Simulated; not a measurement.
# TlS: the cost of one run

Computed with an electronic-structure code (DFT PBE, scalar-relativistic, plane waves, PAW, unless a step's input says otherwise).

## (1) The structure to begin with

The structure is tetragonal, space group I4/mcm (No. 140). The conventional cell has a = 7.786 Å, b = 7.786 Å, c = 6.800 Å, α = 90.00°, β = 90.00°, γ = 90.00°. Around Tl (site symmetry -42m) lie 4 S at 2.60 Å. Around Tl (site symmetry 422) lie 8 S at 3.33 Å and 2 Tl at 3.40 Å. S (site symmetry m2m) is surrounded by 6 Tl at 2.60 to 3.33 Å.

Structure file:

```xyz
8
Lattice="-3.8930 3.8930 3.4000 3.8930 -3.8930 3.4000 3.8930 3.8930 -3.4000" Properties=species:S:1:pos:R:3 pbc="T T T"
Tl    0.0000    3.8930    1.7000
Tl    3.8930    0.0000    1.7000
Tl    0.0000    0.0000    1.7000
Tl    0.0000    0.0000    5.1000
S     1.3937    5.2867    0.0000
S     2.4993    1.3937    0.0000
S     2.4993   -1.3937    3.4000
S     1.3937    2.4993    3.4000
```

The structure comes from the Crystallography Open Database.

(A quick probe on a coarse mesh, which set the mesh and smearing, is not shown.)

## (3) Relaxing cell and atoms

input.yaml reads:

```yaml
crystal:
  lattice:
    - [-3.8929999597, 3.8929999597, 3.3999999648]
    - [3.8929999597, -3.8929999597, 3.3999999648]
    - [3.8929999597, 3.8929999597, -3.3999999648]
  atoms:
    - { symbol: Tl, position: [0.75, 0.25, 0.5] }
    - { symbol: Tl, position: [0.25, 0.75, 0.5] }
    - { symbol: Tl, position: [0.25, 0.25, 0.0] }
    - { symbol: Tl, position: [0.75, 0.75, 0.0] }
    - { symbol: S, position: [0.679, 0.179, 0.858] }
    - { symbol: S, position: [0.179, 0.321, 0.5] }
    - { symbol: S, position: [0.321, 0.821, 0.142] }
    - { symbol: S, position: [0.821, 0.679, 0.5] }
basis:
  ecutwfc: 420
kpoints:
  mp_grid: { grid: [8, 8, 8] }
hamiltonian:
  xc: pbe
scf:
  occupations: { method: gaussian, width: 0.02 }
output:
  forces: true
  stress: true
  eigenvalues: true
relax:
  adjacent_minimum: "off"
  f_tol: 0.005
  max_steps: 80
  cell: { stress_tol: 0.05 }
```

On the command line:

```bash
> dft run input.yaml --threads 4 --pin off --max-ram 10240MiB --backend cpu --events-out ev --progress --plain --runs-dir out
```

What time and memory should one allow on 4 threads of Arm Neoverse V2, shared host?

About 35 s, with a peak of 0.87 GiB.
